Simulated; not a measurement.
# Cd2TeS: one candidate of a structure search, part 3 of 4

Aim: relax a trial structure of Cd2TeS and see where it ends.

DFT PBE, scalar-relativistic, plane waves, PAW. The steps go on from the part before.

## 4. Another rough relaxation

The end of the coarse run is made exact in the group found at a tolerance of 0.06 Å and reduced to its primitive cell.

input.yaml

```yaml
crystal:
  lattice:
    - [3.1839625199, 0.0, 0.0]
    - [0.0, 3.1839625199, 0.0]
    - [0.0, 0.0, 10.8626730864]
  atoms:
    - { symbol: Cd, position: [0.0, 0.0, 0.7351213714] }
    - { symbol: Cd, position: [0.0, 0.0, 0.2648786286] }
    - { symbol: Te, position: [0.0, 0.0, 0.0] }
    - { symbol: S, position: [0.0, 0.0, 0.5] }
basis:
  ecutwfc: 420
kpoints:
  mp_grid: { grid: [6, 6, 2] }
hamiltonian:
  xc: pbe
scf:
  occupations: { method: gaussian, width: 0.1 }
  lower_state_search: "off"
output:
  forces: true
  stress: true
  eigenvalues: true
relax:
  adjacent_minimum: "off"
  f_tol: 0.04
  max_steps: 70
  cell: { stress_tol: 0.4 }
```

Started as:

```sh
dft run input.yaml --threads 1 --pin off --max-ram 2560MiB --backend cpu --events-out ev --progress --plain --runs-dir out
```

Standard output:

```text
Warning: RAYON_NUM_THREADS=1 ignored (pool sized by the plan → 1); use --threads N
Engine: dft, x86_64-unknown-linux-gnu
Pseudopotentials: kind: paw
Pseudopotential: Cd, paw, valence charge 20, recommended cutoff 420 eV (normal), Cd.paw
Pseudopotential: Te, paw, valence charge 16, recommended cutoff 420 eV (normal), Te.paw
Pseudopotential: S, paw, valence charge 6, recommended cutoff 420 eV (normal), S.paw
Functional definition: PBE
  parameter kappa = 0.804
  parameter beta = 0.06672455060314922
  exchange = pbe_x(kappa = kappa, mu = beta*pi^2/3)
  correlation = pbe_c(beta = beta)
Crystal: 4 atoms, lattice volume = 110.122 Å³
Basis set: ecut = 420 eV, 2157 PW (Γ), exchange–correlation on 48×48×150 points (8 copies of the dense FFT grid, shifted against one another)
Bands: 38, of which v1, the nominal top of the filled ones, is band 31 counted from 1 (30 counted from 0)
Symmetry: 16 space group operations
Space group: P4/mmm (ITA 123), of the structure as read, at distance tolerance 4.8e-5 Å
k-points: 20 of 72
Non-local potential: Cd, projectors of the file, l = 0: 3, l = 1: 2, l = 2: 2, l = 3: 1
Non-local potential: Te, projectors of the file, l = 0: 2, l = 1: 2, l = 2: 2, l = 3: 2
Non-local potential: S, projectors of the file, l = 0: 2, l = 1: 2, l = 2: 2
PAW form: soft (Blöchl's): semilocal exchange-correlation on the pseudo side does not see the compensation charge
PAW one-centre angular grid: Cd, 590 points (default); XC on 64 Gauss nodes
PAW one-centre angular grid: Te, 590 points (default); XC on 64 Gauss nodes
PAW one-centre angular grid: S, 110 points (default); XC on 64 Gauss nodes
Initial density: superposition of atomic densities (neutral atoms: chi_scale 0, normalization atom), corrected by the library's trained network
Initial wavefunctions: pseudopotential atomic-orbital guess
Functional: x = pbe(κ = 0.804, μ = 0.2195149727645171), c = pbe(β = 0.06672455060314922)
SCF iter   1: F=—  HF=-24389.885814 eV  |F-HF|=—  |Δ(HF+E_count)|=         —  Δρ=1.83e-3  dr2=1.86e-2  ethr=1.77e-3  ⟨swp⟩=7.0  Hψ=3075  notcnv=0  defer=4
preconditioner: auto → LDOS  [insulator: Δε(μ)=0.148 eV  Ē_g=10.896 eV  σ=0.100 eV  W_gap=0.70  n_scr=28 (ndim 8)  ℏωp=21.2 eV  f_vac=0.037  D(μ)=1.65/eV (n_scr^D=4)  ε∞_Penn≈4.8  β→1.0]
SCF iter   2: F=—  HF=-24389.886820 eV  |F-HF|=—  |Δ(HF+E_count)|=   1.01e-3  Δρ=1.41e-3  dr2=7.69e-3  ethr=2.99e-5  ⟨swp⟩=2.0  Hψ=1241  notcnv=0  defer=4
SCF iter   3: F=—  HF=-24389.886339 eV  |F-HF|=—  |Δ(HF+E_count)|=   4.81e-4  Δρ=6.60e-4  dr2=4.68e-4  ethr=1.24e-5  ⟨swp⟩=2.0  Hψ=942  notcnv=0  defer=4
SCF iter   4: F=—  HF=-24389.886251 eV  |F-HF|=—  |Δ(HF+E_count)|=   8.80e-5  Δρ=2.89e-4  dr2=7.25e-5  ethr=7.55e-7  ⟨swp⟩=2.1  Hψ=1287  notcnv=0  defer=4
SCF iter   5: F=—  HF=-24389.886233 eV  |F-HF|=—  |Δ(HF+E_count)|=   1.75e-5  Δρ=4.11e-5  dr2=1.90e-6  ethr=1.17e-7  ⟨swp⟩=2.7  Hψ=1353  notcnv=0  defer=4
SCF iter   6: F=—  HF=-24389.886234 eV  |F-HF|=—  |Δ(HF+E_count)|=   5.49e-7  Δρ=9.15e-6  dr2=1.46e-7  ethr=3.07e-9  ⟨swp⟩=2.0  Hψ=1061  notcnv=0  defer=4
SCF iter   7: F=-24389.886234 eV  HF=-24389.886234 eV  |F-HF|=7.02e-9  |Δ(HF+E_count)|=   5.93e-8  Δρ=3.07e-6  dr2=1.14e-8  ethr=1.61e-10  ⟨swp⟩=9.1  Hψ=3067  notcnv=0
SCF 1 converged in 7 iterations: F = -24389.886234 eV  dr2 = 1.14e-8
relax step   1: F+E_penalty+E_count = -24389.88623402 eV  Δ(F+E_penalty+E_count) = +0.000e0 eV  max|allowed force component| = 5.473e-1 eV/Å  Δτ_max = 0.0000 Å  P = +0.112 GPa  Ω = 110.122 Å³  (7 SCF iters, dr2 threshold 1.00e-7 eV, accepted)
Crystal: 4 atoms, lattice volume = 107.408 Å³
Basis set: ecut = 420 eV, 2109 PW (Γ), exchange–correlation on 48×48×150 points (8 copies of the dense FFT grid, shifted against one another)
Initial density: handed on by an earlier stage of this run
Initial wavefunctions: those handed on with the density
iter 1 solved again at ethr=1.46e-4 eV; its pass at ethr=3.10e-3 eV (dr2=9.07e-2 eV) is discarded
SCF iter   1: F=—  HF=-24390.002376 eV  |F-HF|=—  |Δ(HF+E_count)|=         —  Δρ=6.38e-3  dr2=8.85e-2  ethr=1.46e-4  ⟨swp⟩=1.4  Hψ=3748  notcnv=0
preconditioner: auto → LDOS  [metal: Δε(μ)=0.056 eV  Ē_g=11.026 eV  σ=0.100 eV  W_gap=0.31  n_scr=28 (ndim 8)  ℏωp=21.5 eV  f_vac=0.018  D(μ)=3.60/eV (n_scr^D=28)  β→1.0]
SCF iter   2: F=—  HF=-24389.990313 eV  |F-HF|=—  |Δ(HF+E_count)|=   1.21e-2  Δρ=3.31e-3  dr2=1.90e-2  ethr=1.43e-4  ⟨swp⟩=2.0  Hψ=1208  notcnv=0
SCF iter   3: F=—  HF=-24389.987338 eV  |F-HF|=—  |Δ(HF+E_count)|=   2.97e-3  Δρ=1.96e-3  dr2=4.86e-3  ethr=3.06e-5  ⟨swp⟩=2.0  Hψ=1403  notcnv=0  defer=1
SCF iter   4: F=—  HF=-24389.986166 eV  |F-HF|=—  |Δ(HF+E_count)|=   1.17e-3  Δρ=7.21e-4  dr2=7.34e-4  ethr=7.85e-6  ⟨swp⟩=2.0  Hψ=942  notcnv=0  defer=1
SCF iter   5: F=—  HF=-24389.985975 eV  |F-HF|=—  |Δ(HF+E_count)|=   1.91e-4  Δρ=2.60e-4  dr2=7.57e-5  ethr=1.18e-6  ⟨swp⟩=2.0  Hψ=1004  notcnv=0  defer=1
SCF iter   6: F=—  HF=-24389.985997 eV  |F-HF|=—  |Δ(HF+E_count)|=   2.21e-5  Δρ=4.58e-5  dr2=4.50e-6  ethr=1.22e-7  ⟨swp⟩=2.0  Hψ=1021  notcnv=0  defer=1
SCF iter   7: F=—  HF=-24389.985997 eV  |F-HF|=—  |Δ(HF+E_count)|=   7.08e-7  Δρ=1.23e-5  dr2=7.64e-7  ethr=7.27e-9  ⟨swp⟩=2.1  Hψ=1030  notcnv=0  defer=1
SCF iter   8: F=-24389.985998 eV  HF=-24389.985998 eV  |F-HF|=4.93e-9  |Δ(HF+E_count)|=   5.18e-8  Δρ=2.79e-6  dr2=8.78e-9  ethr=6.45e-10  ⟨swp⟩=7.6  Hψ=2939  notcnv=0
SCF 2 converged in 8 iterations: F = -24389.985998 eV  dr2 = 8.78e-9
relax step   2: F+E_penalty+E_count = -24389.98599751 eV  Δ(F+E_penalty+E_count) = -9.976e-2 eV  max|allowed force component| = 2.385e-1 eV/Å  Δτ_max = 0.1097 Å  P = +0.289 GPa  Ω = 107.408 Å³  energy of the carried Pulay correction = +6.092e-4 eV  (8 SCF iters, dr2 threshold 4.00e-7 eV, accepted)
Crystal: 4 atoms, lattice volume = 107.289 Å³
iter 1 solved again at ethr=8.72e-5 eV; its pass at ethr=3.10e-3 eV (dr2=5.41e-2 eV) is discarded
SCF iter   1: F=—  HF=-24389.996255 eV  |F-HF|=—  |Δ(HF+E_count)|=         —  Δρ=2.33e-3  dr2=5.53e-2  ethr=8.72e-5  ⟨swp⟩=1.1  Hψ=2926  notcnv=0
preconditioner: auto → LDOS  [metal: Δε(μ)=0.093 eV  Ē_g=10.968 eV  σ=0.100 eV  W_gap=0.47  n_scr=28 (ndim 8)  ℏωp=21.5 eV  f_vac=0.020  D(μ)=2.43/eV (n_scr^D=6)  β→1.0]
SCF iter   2: F=—  HF=-24389.994336 eV  |F-HF|=—  |Δ(HF+E_count)|=   1.92e-3  Δρ=1.02e-3  dr2=1.20e-2  ethr=8.72e-5  ⟨swp⟩=1.0  Hψ=760  notcnv=0
SCF iter   3: F=—  HF=-24389.993677 eV  |F-HF|=—  |Δ(HF+E_count)|=   6.59e-4  Δρ=3.31e-4  dr2=9.97e-4  ethr=1.93e-5  ⟨swp⟩=1.1  Hψ=761  notcnv=0
SCF iter   4: F=—  HF=-24389.993648 eV  |F-HF|=—  |Δ(HF+E_count)|=   2.94e-5  Δρ=4.31e-5  dr2=7.11e-6  ethr=1.61e-6  ⟨swp⟩=1.0  Hψ=760  notcnv=0
SCF iter   5: F=—  HF=-24389.993661 eV  |F-HF|=—  |Δ(HF+E_count)|=   1.30e-5  Δρ=2.13e-5  dr2=5.97e-7  ethr=6.45e-10  ⟨swp⟩=7.5  Hψ=3453  notcnv=0
SCF iter   6: F=-24389.993661 eV  HF=-24389.993661 eV  |F-HF|=1.29e-8  |Δ(HF+E_count)|=   1.57e-7  Δρ=6.37e-6  dr2=3.23e-8  ethr=6.45e-10  ⟨swp⟩=4.5  Hψ=2580  notcnv=0
SCF 3 converged in 6 iterations: F = -24389.993661 eV  dr2 = 3.23e-8
relax step   3: F+E_penalty+E_count = -24389.99366089 eV  Δ(F+E_penalty+E_count) = -7.663e-3 eV  max|allowed force component| = 1.029e-1 eV/Å  Δτ_max = 0.0214 Å  P = +0.158 GPa  Ω = 107.289 Å³  energy of the carried Pulay correction = +6.362e-4 eV  (6 SCF iters, dr2 threshold 4.00e-7 eV, accepted)
Crystal: 4 atoms, lattice volume = 107.411 Å³
Basis set: ecut = 420 eV, 2093 PW (Γ), exchange–correlation on 48×48×150 points (8 copies of the dense FFT grid, shifted against one another)
iter 1 solved again at ethr=5.69e-5 eV; its pass at ethr=3.10e-3 eV (dr2=3.53e-2 eV) is discarded
SCF iter   1: F=—  HF=-24389.997039 eV  |F-HF|=—  |Δ(HF+E_count)|=         —  Δρ=1.86e-3  dr2=3.57e-2  ethr=5.69e-5  ⟨swp⟩=1.2  Hψ=2885  notcnv=0
preconditioner: auto → LDOS  [insulator: Δε(μ)=0.108 eV  Ē_g=10.955 eV  σ=0.100 eV  W_gap=0.53  n_scr=28 (ndim 8)  ℏωp=21.5 eV  f_vac=0.019  D(μ)=2.48/eV (n_scr^D=10)  ε∞_Penn≈4.9  β→1.0]
SCF iter   2: F=—  HF=-24389.995810 eV  |F-HF|=—  |Δ(HF+E_count)|=   1.23e-3  Δρ=6.77e-4  dr2=5.06e-3  ethr=5.69e-5  ⟨swp⟩=1.0  Hψ=760  notcnv=0
SCF iter   3: F=—  HF=-24389.995520 eV  |F-HF|=—  |Δ(HF+E_count)|=   2.90e-4  Δρ=2.49e-4  dr2=5.36e-4  ethr=8.16e-6  ⟨swp⟩=1.1  Hψ=761  notcnv=0
SCF iter   4: F=—  HF=-24389.995493 eV  |F-HF|=—  |Δ(HF+E_count)|=   2.71e-5  Δρ=4.60e-5  dr2=1.49e-5  ethr=8.65e-7  ⟨swp⟩=1.0  Hψ=760  notcnv=0
SCF iter   5: F=—  HF=-24389.995499 eV  |F-HF|=—  |Δ(HF+E_count)|=   6.07e-6  Δρ=7.64e-6  dr2=1.61e-7  ethr=6.45e-10  ⟨swp⟩=5.3  Hψ=3371  notcnv=0
SCF iter   6: F=-24389.995499 eV  HF=-24389.995499 eV  |F-HF|=1.10e-8  |Δ(HF+E_count)|=   1.84e-8  Δρ=4.76e-6  dr2=1.90e-8  ethr=2.59e-10  ⟨swp⟩=2.3  Hψ=2557  notcnv=0
SCF 4 converged in 6 iterations: F = -24389.995499 eV  dr2 = 1.90e-8
relax step   4: F+E_penalty+E_count = -24389.99549912 eV  Δ(F+E_penalty+E_count) = -1.838e-3 eV  max|allowed force component| = 6.783e-3 eV/Å  Δτ_max = 0.0149 Å  P = -0.063 GPa  Ω = 107.411 Å³  energy of the carried Pulay correction = +6.085e-4 eV  (6 SCF iters, dr2 threshold 4.00e-7 eV, accepted)
Basis set: ecut = 420 eV, 2093 PW (Γ), exchange–correlation on 48×48×160 points (8 copies of the dense FFT grid, shifted against one another)
Initial wavefunctions: pseudopotential atomic-orbital guess (no wavefunctions were taken with the density)
iter 1 solved again at ethr=4.72e-8 eV; its pass at ethr=3.10e-3 eV (dr2=2.93e-5 eV) is discarded
SCF iter   1: F=—  HF=-24389.994729 eV  |F-HF|=—  |Δ(HF+E_count)|=         —  Δρ=1.29e-4  dr2=1.51e-6  ethr=4.72e-8  ⟨swp⟩=4.0  Hψ=5209  notcnv=0
preconditioner: auto → LDOS  [insulator: Δε(μ)=0.098 eV  Ē_g=10.959 eV  σ=0.100 eV  W_gap=0.51  n_scr=28 (ndim 8)  ℏωp=21.5 eV  f_vac=0.019  D(μ)=2.75/eV (n_scr^D=18)  ε∞_Penn≈4.8  β→1.0]
SCF iter   2: F=—  HF=-24389.994878 eV  |F-HF|=—  |Δ(HF+E_count)|=   1.48e-4  Δρ=3.20e-5  dr2=6.99e-7  ethr=2.44e-9  ⟨swp⟩=2.0  Hψ=1371  notcnv=0
SCF iter   3: F=—  HF=-24389.994877 eV  |F-HF|=—  |Δ(HF+E_count)|=   3.04e-7  Δρ=1.77e-5  dr2=2.38e-7  ethr=1.13e-9  ⟨swp⟩=2.0  Hψ=1358  notcnv=0
SCF iter   4: F=—  HF=-24389.994877 eV  |F-HF|=—  |Δ(HF+E_count)|=   2.20e-8  Δρ=5.22e-6  dr2=2.03e-8  ethr=3.84e-10  ⟨swp⟩=2.0  Hψ=960  notcnv=0
SCF iter   5: F=-24389.994877 eV  HF=-24389.994877 eV  |F-HF|=2.66e-10  |Δ(HF+E_count)|=   1.48e-9  Δρ=9.73e-7  dr2=7.28e-10  ethr=4.13e-12  ⟨swp⟩=4.2  Hψ=3096  notcnv=0
SCF 5 converged in 5 iterations: F = -24389.994877 eV  dr2 = 7.28e-10
relax step   5: F+E_penalty+E_count = -24389.99487731 eV  Δ(F+E_penalty+E_count) = +6.218e-4 eV  max|allowed force component| = 6.647e-3 eV/Å  Δτ_max = 0.0000 Å  P = -0.066 GPa  Ω = 107.411 Å³  stress off target by 2.11e-1 GPa  SCF on the basis re-selected at this cell (its energy is not comparable with the rows above)  (5 SCF iters)
basis re-selected at this cell: Δ(F+E_penalty+E_count) = +6.218e-4 eV, ΔP = -0.003 GPa vs the last step (what re-selecting the basis moved, of the pressure what is left beyond the Pulay correction that the steps carried, after the strain that the cell walked since its last selection, with what the two solves' SCF thresholds leave and, on support functions, any second-order correction that the steps lacked; it is no measure of the basis error at this ecutwfc). The dense FFT grid was sized anew with the basis: this SCF ran on 24×24×80 points, the steps before it on 24×24×75, so part of this shift can come from that change (see relax.cell in the input reference). This SCF's stress stands 2.11e-1 GPa from its target on what of the cell is left free (relax.cell.stress_tol is 4.00e-1 GPa) and its largest allowed force component is 6.65e-3 eV/Å (relax.f_tol is 4.00e-2 eV/Å): within both
SCF converged after 5 iterations
Free energy (F): -24389.994877 eV
Harris-Foulkes:  -24389.994877 eV  (|F-HF|=2.66e-10)
Internal energy: -24389.981131 eV  (E = F + TS)
E sigma→0 (E₀):  -24389.988004 eV
Entropy (-TS):   -0.013747 eV (-3.437 meV/atom)
Fermi energy:    9.183413 eV
--- Per-component energies (eV) ---
  E_band       = -1229.906684
  E_kinetic    = 1293.115382
  E_local      = -8982.048565  (includes V_loc(G=0)·N_el)
  E_nonlocal   = -216.655381
  E_hartree    = 4385.336218
  E_xc         = -572.795804
  E_vxc        = -631.997957  (∫ρ·V_xc dr)
  E_paw        = -13427.398924  (= ΣΔE_a)
  E_vpaw       = -1462.989527  (= ΣTr[D̂ρ^β])
  E_aug_tail   = -0.000163  (compensation charges beyond the density's cutoff)
  E_ewald      = -6869.533894
  E_smearing   = -0.013747  (= −TS)
  E_closure    = -0.000000  (closes the sum)
  Σ components = -24389.994877   (vs F -24389.994877, Δ=0.00e0)
--- Forces (eV/Å), atoms counted from 1 ---
  atom   1  Cd     0.00000000     0.00000000    -0.00664699
  atom   2  Cd    -0.00000000    -0.00000000     0.00664699
  atom   3  Te    -0.00000000     0.00000000     0.00000000
  atom   4  S     -0.00000000     0.00000000     0.00000000
  max |Σ_I F_I| component: 8.67e-19 eV/Å
--- Stress (GPa, compression-positive) ---
        0.006936      -0.000000       0.000000
       -0.000000       0.006936       0.000000
        0.000000       0.000000      -0.210772
  P = ⅓ Tr σ = -0.0656 GPa (-0.656 kbar)
--- Band table (eV; the first three rows and the last of 20) ---
  k-point 0: bands = ["-93.4814", "-93.4814", "-54.5457", "-54.5457", "-54.5457", "-54.5457", "-54.4942", "-54.4942", "-28.2150", "-28.1252", "-28.1137", "-28.0930", "-28.0930", "-4.1674", "-3.8632", "-0.0320", "-0.0314", "0.1098", "0.3650", "0.8674", "0.8674", "0.8768", "0.8768", "1.0087", "1.0088", "2.4023", "4.6145", "4.7091", "9.5582", "9.9477", "9.9477", "11.4896", "11.4896", "11.6185", "16.1334", "16.2893", "17.0647", "17.3080"]
  k-point 1: bands = ["-93.4814", "-93.4814", "-54.5457", "-54.5457", "-54.5457", "-54.5457", "-54.4942", "-54.4942", "-28.2150", "-28.1252", "-28.1137", "-28.0930", "-28.0930", "-4.1450", "-3.8922", "-0.0320", "-0.0314", "0.1790", "0.3221", "0.8692", "0.8692", "0.8750", "0.8750", "1.0087", "1.0088", "2.9265", "3.0056", "7.1667", "7.2650", "9.9493", "9.9493", "11.4860", "11.4860", "14.0435", "14.2255", "16.2894", "17.1861", "17.2609"]
  k-point 2: bands = ["-93.4811", "-93.4811", "-54.5512", "-54.5511", "-54.5453", "-54.5453", "-54.4938", "-54.4938", "-28.1997", "-28.1308", "-28.1067", "-28.0991", "-28.0925", "-3.8269", "-3.6269", "0.0562", "0.0734", "0.2203", "0.5200", "0.7525", "0.7535", "0.8773", "0.8863", "0.9311", "0.9312", "2.8432", "4.9594", "5.0903", "8.4519", "8.6293", "9.7520", "10.0839", "11.8239", "12.1219", "15.3406", "16.1733", "16.5468", "17.1066"]
  k-point 19: bands = ["-93.4792", "-93.4792", "-54.5659", "-54.5659", "-54.5659", "-54.5659", "-54.4910", "-54.4909", "-28.1733", "-28.1150", "-28.1150", "-28.0825", "-28.0663", "-2.0304", "-0.1439", "0.1852", "0.1862", "0.4905", "0.4905", "0.5063", "0.5063", "1.0148", "1.1502", "1.2987", "1.2987", "5.1858", "5.1858", "6.3994", "6.3994", "7.2002", "8.1666", "11.6118", "11.6118", "11.7698", "11.7698", "11.9207", "13.3869", "13.7784"]
--- Relaxed structure (4 steps of the walk, 4 accepted, 1 SCFs on fresh bases) ---
  F+E_penalty+E_count = -24389.99487731 eV   max|allowed force component| = 6.647e-3 eV/Å   (the final SCF, on the basis selected at the relaxed cell)
  cell:  # Å, volume = 107.4113 Å³
    - [3.0896817845313547, 3.198337131092925e-35, -2.1493746916895305e-33]
    - [3.198337131092925e-35, 3.0896817845313547, 6.346700244512523e-35]
    - [-7.332989968520482e-33, 2.1652933884309596e-34, 11.251810805756008]
  atoms:
    - { symbol: Cd, position: [-4.106600819123392e-34, -1.3940700121194786e-35, 0.7283632042672874] }
    - { symbol: Cd, position: [-1.4994517371067615e-33, -1.2995567909588358e-35, 0.2716367957327126] }
    - { symbol: Te, position: [3.397277544300555e-33, 5.694421574928717e-35, 2.477325195070121e-56] }
    - { symbol: S, position: [-1.4871657252814547e-33, -3.0007947718504025e-35, 0.5] }
```

Wall time 9 s (1 thread of AMD EPYC 9R45 (Zen 5), shared host); peak memory 0.45 GiB.

Step by step:

```
step  E - E(step 1) (eV/cell)  largest force component (eV/Å)  pressure (GPa)  volume (Å³)
   1                   0.0000                          0.5473            0.11       110.12
   2                  -0.0998                          0.2385            0.29       107.41
   3                  -0.1074                          0.1029            0.16       107.29
   4                  -0.1093                          0.0068           -0.06       107.41
   5                  -0.1086                          0.0066           -0.07       107.41
```

Step 1 is the start. Step 5 repeats the geometry before it on a plane-wave basis chosen anew for that cell, so its energy need not be comparable with the rows above.

|  | before | after | change |
| --- | --- | --- | --- |
| a (Å) | 3.184 | 3.090 | -3.0 % |
| b (Å) | 3.184 | 3.090 | -3.0 % |
| c (Å) | 10.863 | 11.252 | +3.6 % |
| volume (Å³/atom) | 27.53 | 26.85 | -2.5 % |
| shortest distance (Å) | 2.554 | 2.569 | +0.6 % |
| space group (0.01 Å) | P4/mmm | P4/mmm | same |

The run keeps the 16 symmetry operations of the start, so it could not have lowered the symmetry.

(Continued in part 4 of 4.)
